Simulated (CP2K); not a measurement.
# TiO2 (SMILES [O]=[Ti]=[O]) at HF-D4/TZVP-MOLOPT-SCAN-GTH (core potential, admm exchange PBEX, admm type ADMMP, ngrids 5), part 2 of 2

CP2K 2026.2.

## Step 3: The doublet cation, same level

run.inp

```
&FORCE_EVAL
   METHOD QS
   &DFT
      BASIS_SET_FILE_NAME BASIS_MOLOPT_UZH
      BASIS_SET_FILE_NAME BASIS_ADMM_UZH
      POTENTIAL_FILE_NAME POTENTIAL_UZH
      CHARGE 1
      MULTIPLICITY 2
      UKS T
      &QS
         METHOD GAPW_XC
         EPS_DEFAULT 1.0E-10
      &END QS
      &MGRID
         CUTOFF 250
         REL_CUTOFF 50
         NGRIDS 5
      &END MGRID
      &POISSON
         PERIODIC NONE
         POISSON_SOLVER WAVELET
      &END POISSON
      &SCF
         SCF_GUESS ATOMIC
         EPS_SCF 1.0E-07
         MAX_SCF 50
         &OT
            MINIMIZER DIIS
            PRECONDITIONER FULL_ALL
         &END OT
         &OUTER_SCF
            EPS_SCF 1.0E-07
            MAX_SCF 8
         &END OUTER_SCF
      &END SCF
      &XC
         &XC_FUNCTIONAL NONE
         &END XC_FUNCTIONAL
         &HF
            FRACTION 1
            &SCREENING
               EPS_SCHWARZ 1.0E-09
            &END SCREENING
            &MEMORY
               MAX_MEMORY 1050
            &END MEMORY
         &END HF
         &VDW_POTENTIAL
            POTENTIAL_TYPE PAIR_POTENTIAL
            &PAIR_POTENTIAL
               TYPE DFTD4
               REFERENCE_FUNCTIONAL HF
            &END PAIR_POTENTIAL
         &END VDW_POTENTIAL
      &END XC
      &AUXILIARY_DENSITY_MATRIX_METHOD
         ADMM_TYPE ADMMP
         EXCH_CORRECTION_FUNC PBEX
      &END AUXILIARY_DENSITY_MATRIX_METHOD
      &PRINT
         &MOMENTS
            PERIODIC F
            REFERENCE COM
            MAX_MOMENT 2
         &END MOMENTS
         &MO_CUBES
            NLUMO 3
            NHOMO -1
            WRITE_CUBE F
         &END MO_CUBES
         &HIRSHFELD OFF
         &END HIRSHFELD
         &EEQ_CHARGES ON
         &END EEQ_CHARGES
         &OVERLAP_CONDITION ON
         &END OVERLAP_CONDITION
         &KINETIC_ENERGY ON
         &END KINETIC_ENERGY
      &END PRINT
   &END DFT
   &SUBSYS
      &CELL
         ABC 9.7 9.7 9.7
         PERIODIC NONE
      &END CELL
      &COORD
         UNIT bohr
         Ti     0.0085983    -0.0107336    -1.1237256
         O      2.5726542    -0.0378323     0.5819034
         O     -2.5812336     0.0485471     0.5418223
      &END COORD
      &TOPOLOGY
         &CENTER_COORDINATES
         &END CENTER_COORDINATES
      &END TOPOLOGY
      &KIND Ti
         BASIS_SET ORB TZVP-MOLOPT-SCAN-GTH-q12
         BASIS_SET AUX_FIT admm-dzp-q12
         POTENTIAL GTH-PBE0-q12
      &END KIND
      &KIND O
         BASIS_SET ORB TZVP-MOLOPT-SCAN-GTH-q6
         BASIS_SET AUX_FIT admm-dzp-q6
         POTENTIAL GTH-PBE0-q6
      &END KIND
   &END SUBSYS
   &PRINT
      &FORCES ON
      &END FORCES
   &END PRINT
&END FORCE_EVAL
&GLOBAL
   PROJECT run
   RUN_TYPE ENERGY_FORCE
   PRINT_LEVEL MEDIUM
&END GLOBAL
```

Run with:

```bash
$ OMP_NUM_THREADS=1 cp2k.psmp -i run.inp -o run.out
```

The program printed:

```text
CP2K| version string:                                       CP2K version 2026.2
 CP2K| Input file name                                                   run.inp

 GLOBAL| Basis set file name                                    BASIS_MOLOPT_UZH
 GLOBAL| Potential file name                                       POTENTIAL_UZH
 GLOBAL| Coordinate file name                                      __STD_INPUT__
 GLOBAL| Method name                                                        CP2K
 GLOBAL| Project name                                                        run
 GLOBAL| Run type                                                   ENERGY_FORCE
 GLOBAL| FFT library                                                       FFTW3
 GLOBAL| Diagonalization library                                       ScaLAPACK
 GLOBAL| Global print level                                               MEDIUM
 GLOBAL| Total number of message passing processes                             1
 GLOBAL| Number of threads for this process                                    1
 GLOBAL| CPU model name                                                  UNKNOWN

 CELL| Volume [angstrom^3]:                                           912.673000
 CELL| Vector a [angstrom]:       9.700     0.000     0.000   |a| =     9.700000
 CELL| Vector b [angstrom]:       0.000     9.700     0.000   |b| =     9.700000
 CELL| Vector c [angstrom]:       0.000     0.000     9.700   |c| =     9.700000
 CELL| Angle (b,c), alpha [degree]:                                    90.000000
 CELL| Angle (a,c), beta  [degree]:                                    90.000000
 CELL| Angle (a,b), gamma [degree]:                                    90.000000
 CELL| Numerically orthorhombic:                                             YES
 CELL| Periodicity                                                          NONE

 GENERATE|  Preliminary Number of Bonds generated:                             0
 GENERATE|  Achieved consistency in connectivity generation.

 DFT| Spin unrestricted (spin-polarized) Kohn-Sham calculation               UKS
 DFT| Multiplicity                                                             2
 DFT| Number of spin states                                                    2
 DFT| Charge                                                                   1
 DFT| Self-interaction correction (SIC)                                       NO
 DFT| Cutoffs: density                                              1.000000E-10
 DFT|          gradient                                             1.000000E-10
 DFT|          tau                                                  1.000000E-10
 DFT|          cutoff_smoothing_range                               0.000000E+00
 DFT| XC density smoothing                                                  NONE
 DFT| XC derivatives                                                          PW

 FUNCTIONAL| NO EXCHANGE-CORRELATION FUNCTIONAL USED.

 vdW POTENTIAL|                                                   Pair Potential
 vdW POTENTIAL|          DFT-D4(Version 4.0)
 vdW POTENTIAL|          see
 vdW POTENTIAL|          E. Caldeweyher et al, PCCP 22: 8499 (2020)
 vdW POTENTIAL|          E. Caldeweyher et al, JCP 150: 154122 (2019)
 vdW POTENTIAL|          E. Caldeweyher et al, JCP 147: 034112 (2017)

 QS| Method:                                                             GAPW_XC
 QS| Density plane wave grid type                        NON-SPHERICAL FULLSPACE
 QS| Number of grid levels:                                                    5
 QS| Density cutoff [a.u.]:                                                125.0
 QS| Multi grid cutoff [a.u.]: 1) grid level                               125.0
 QS|                           2) grid level                                41.7
 QS|                           3) grid level                                13.9
 QS|                           4) grid level                                 4.6
 QS|                           5) grid level                                 1.5
 QS| Grid level progression factor:                                          3.0
 QS| Relative density cutoff [a.u.]:                                        25.0
 QS| Interaction thresholds: eps_pgf_orb:                                1.0E-05
 QS|                         eps_filter_matrix:                          0.0E+00
 QS|                         eps_core_charge:                            1.0E-12
 QS|                         eps_rho_gspace:                             1.0E-10
 QS|                         eps_rho_rspace:                             1.0E-10
 QS|                         eps_gvg_rspace:                             1.0E-05
 QS|                         eps_ppl:                                    1.0E-02
 QS|                         eps_ppnl:                                   1.0E-07
 QS| GAPW_XC|      One center basis from orbital basis primitives
 QS| GAPW_XC|                eps_fit:                                    1.0E-04
 QS| GAPW_XC|                eps_iso:                                    1.0E-12
 QS| GAPW_XC|                eps_svd:                                    1.0E-08
 QS| GAPW_XC|atom-r-grid: quadrature:                 GC_LOG
 QS| GAPW_XC|   atom-s-grid:  max l :                                          6

 ADMM| Specific ADMM type specified                                        ADMMP
 ADMM| Density matrix purification method                                   NONE
 ADMM| Orbital projection on ADMM basis
 ADMM| Use Merlot (2014) scaling model
[... 218 lines left out ...]
  Step     Update method      Time    Convergence         Total energy    Change
[... 17 lines left out ...]
  Core Hamiltonian energy:                                     48.86735872741788
  Hartree energy:                                              64.91213521064815
  Exchange-correlation energy:                                  1.80325416566605
  Hartree-Fock Exchange energy:                               -12.65609575610133
  Dispersion energy:                                           -0.00544942345653
[... 3 lines left out ...]
  Total energy:                                               -87.76163115190610
[... 1 line left out ...]
  outer SCF iter =    1 RMS gradient =   0.11E-02 energy =        -87.7616311519
[... 12 lines left out ...]
  Step     Update method      Time    Convergence         Total energy    Change
[... 16 lines left out ...]
  Core Hamiltonian energy:                                     49.18667815920416
  Hartree energy:                                              64.67660609787507
  Exchange-correlation energy:                                  1.77840602025133
  Hartree-Fock Exchange energy:                               -12.75626144253193
  Dispersion energy:                                           -0.00544942345653
[... 3 lines left out ...]
  Total energy:                                               -87.78446244120575
[... 1 line left out ...]
  outer SCF iter =    2 RMS gradient =   0.95E-05 energy =        -87.7844624412
[... 12 lines left out ...]
  Step     Update method      Time    Convergence         Total energy    Change
[... 7 lines left out ...]
  *** SCF run converged in    20 steps ***
[... 6 lines left out ...]
  Overlap energy of the core charge distribution:               0.00000000052757
  Self energy of the core charge distribution:               -189.03805473676383
  Core Hamiltonian energy:                                     49.18677138908134
  Hartree energy:                                              64.67655460672833
  Exchange-correlation energy:                                  1.77838600496317
  Hartree-Fock Exchange energy:                               -12.75630214501224
  Dispersion energy:                                           -0.00544942345653

  GAPW_XC| Exc from hard and soft atomic rho1:                 -1.62636907413886

  Total energy:                                               -87.78446337807105

  outer SCF iter =    3 RMS gradient =   0.94E-07 energy =        -87.7844633781
  outer SCF loop converged in   3 iterations or  120 steps

  Integrated spin density:                                          1.0000003166
  Integrated absolute spin density:                                 2.5296715520
  Ideal and single determinant S**2 :                    0.750000       1.211165

 !-----------------------------------------------------------------------------!
                     Mulliken Population Analysis

 #  Atom  Element  Kind  Atomic population (alpha,beta) Net charge  Spin moment
       1     Ti       1         4.848166     5.708783     1.443052    -0.860617
       2     O        2         3.575871     2.645609    -0.221480     0.930262
       3     O        2         3.575963     2.645608    -0.221572     0.930355
 # Total charge and spin       12.000000    11.000000     1.000000     1.000000

 !-----------------------------------------------------------------------------!
 EEQ| Molecular solver time[s]                                             0.000

 EEQ Charges (Parametrization 2019 (Molecules))

 #     Atom  Element     Kind            Atomic Charge
          1      Ti         1                   1.7358
          2      O          2                  -0.3679
          3      O          2                  -0.3679
  Electronic kinetic energy:                                  47.41989632563991

 ELECTRIC/MAGNETIC MOMENTS
  Reference Point [Bohr]              9.17289608      9.15552772      8.98770023
  Charges
    Electronic=    -23.00000000    Core=    24.00000000    Total=     1.00000000
  Dipoles are based on the traditional operator.
  Dipole moment [Debye]
    X=  0.4390900E-01 Y= -0.5486032E-01 Z= -0.5748005E+01  Total=      5.7484347
  Quadrupole moment [Debye*Angstrom]
                XX= -0.27851276E+02         XY=  0.13356576E+00         XZ= -0.75794254E-01
                YY= -0.19904002E+02         YZ=  0.18068360E-01         ZZ= -0.18115351E+02

  Eigenvalues of the occupied subspace spin            1
 ---------------------------------------------
      -3.28811798     -2.18835150     -2.16156586     -2.15864894
      -1.62189541     -1.59144942     -0.88897594     -0.81998213
      -0.80636937     -0.79943132     -0.77752012     -0.77090726
 Fermi Energy [eV] :  -20.977453

  Eigenvalues of the occupied subspace spin            2
 ---------------------------------------------
      -3.32668026     -2.25847133     -2.22050051     -2.17930612
      -1.46453706     -1.43913519     -0.76928334     -0.75395324
      -0.73735763     -0.72452085     -0.71286346
 Fermi Energy [eV] :  -19.398001

  Using OT eigensolver for additional unoccupied orbitals spin            1
  Lowest Eigenvalues of the unoccupied subspace spin            1
 -----------------------------------------------------
 OT| Eigensolver reached convergence in 247 iterations
      -0.22301146     -0.17087998     -0.15944387

  Using OT eigensolver for additional unoccupied orbitals spin            2
  Lowest Eigenvalues of the unoccupied subspace spin            2
 -----------------------------------------------------
 WARNING : did not converge in ot_eigensolver
 number of iterations          299  exceeded maximum
 current gradient / target gradient   1.8947955037460442E-004  /    1.0000000000000001E-005
      -0.24199934     -0.21730528     -0.18956901

 HOMO - LUMO gap [eV] :   14.909003
 HOMO - LUMO gap [eV] :   12.812864

 ENERGY| Total FORCE_EVAL ( QS ) energy [hartree]            -87.784463378162926

 FORCES| Atomic forces [hartree/bohr]
 FORCES|   Atom     x               y               z               |f|
 FORCES|      1  1.15791556E-04 -9.31967287E-05 -9.20258782E-02   9.20259982E-02
 FORCES|      2  5.34490824E-02 -2.16384859E-03  4.67871829E-02   7.10670608E-02
 FORCES|      3 -5.41773178E-02  3.09596971E-03  4.66272713E-02   7.15462733E-02
 FORCES| Sum    -6.12443781E-04  8.38924385E-04  1.38857601E-03
 FORCES| Total atomic force                                       1.73407752E-03

 MEMORY| Estimated peak process memory [MiB]                                 737

 -------------------------------------------------------------------------------
 ----                             MULTIGRID INFO                            ----
 -------------------------------------------------------------------------------
 count for grid        1:          38722          cutoff [a.u.]          125.00
 count for grid        2:          11017          cutoff [a.u.]           41.67
 count for grid        3:           3826          cutoff [a.u.]           13.89
 count for grid        4:            649          cutoff [a.u.]            4.63
 count for grid        5:             55          cutoff [a.u.]            1.54
 total gridlevel count  :          54269

 -------------------------------------------------------------------------------
 -                                                                             -
 -                                T I M I N G                                  -
 -                                                                             -
 -------------------------------------------------------------------------------
 SUBROUTINE                       CALLS  ASD         SELF TIME        TOTAL TIME
                                MAXIMUM       AVERAGE  MAXIMUM  AVERAGE  MAXIMUM
 CP2K                                 1  1.0    0.037    0.037  350.756  350.756
 qs_forces                            1  2.0    0.000    0.000  350.414  350.414
 qs_energies                          1  3.0    0.000    0.000  345.430  345.430
 scf_env_do_scf                       1  4.0    0.000    0.000  343.465  343.465
 scf_env_do_scf_inner_loop          120  5.0    0.009    0.009  334.316  334.316
 rebuild_ks_matrix                  121  7.0    0.000    0.000  318.072  318.072
 qs_ks_build_kohn_sham_matrix       121  8.0    0.019    0.019  318.071  318.071
 qs_ks_update_qs_env                123  6.0    0.001    0.001  313.102  313.102
 qs_vxc_create                      484 10.5    0.011    0.011  200.637  200.637
 fft_wrap_pw1pw2                  16094 12.3    0.217    0.217  180.282  180.282
 fft_wrap_pw1pw2_130               8350 13.8    1.063    1.063  173.076  173.076
 xc_rho_set_and_dset_create         484 12.5    3.947    3.947  142.528  142.528
 xc_vxc_pw_create                   242 10.0    2.749    2.749  133.551  133.551
 fft3d_s                          16095 14.3  114.663  114.663  114.699  114.699
 xc_pw_derive                      4356 13.0    0.039    0.039  100.460  100.460
 -------------------------------------------------------------------------------

 -------------------------------------------------------------------------------
```

It took 5.9 min on 1 thread of Arm Neoverse V2, shared host; peak memory 0.72 GiB.

Atomic charges (e):

| atom | Mulliken |
| --- | --- |
| Ti1 | +1.443 |
| O2 | -0.221 |
| O3 | -0.222 |

## Step 4: Summary of results

What follows sums up all 2 parts.

Level: HF-D4/TZVP-MOLOPT-SCAN-GTH (core potential, admm exchange PBEX, admm type ADMMP, ngrids 5).

```
                                          quantity          value
                        singlet TiO2: total energy   -88.08858 Eh
                       singlet TiO2: dipole moment         7.89 D
                         singlet TiO2: HOMO energy      -10.65 eV
                         singlet TiO2: LUMO energy       -0.86 eV
                       singlet TiO2: HOMO–LUMO gap        9.79 eV
                   singlet TiO2: dispersion energy  -17.36 kJ/mol
                      doublet cation: total energy   -87.78446 Eh
doublet cation: HOMO energy (highest over α and β)      -19.40 eV
 doublet cation: LUMO energy (lowest over α and β)       -6.59 eV
                 doublet cation: dispersion energy  -14.31 kJ/mol
                              doublet cation: ⟨S²⟩          1.211
          doublet cation: largest force on an atom     4.732 eV/Å
vertical ionisation energy (to the doublet cation)       8.275 eV
```

In words: The vertical ionisation energy comes to 8.28 eV (798 kJ/mol). The negative HOMO energy of the first species, 10.65 eV, lies 2.37 eV above that difference. ⟨S²⟩ (doublet cation) is 1.21 where a pure doublet has 0.75: the reference is spin-contaminated.
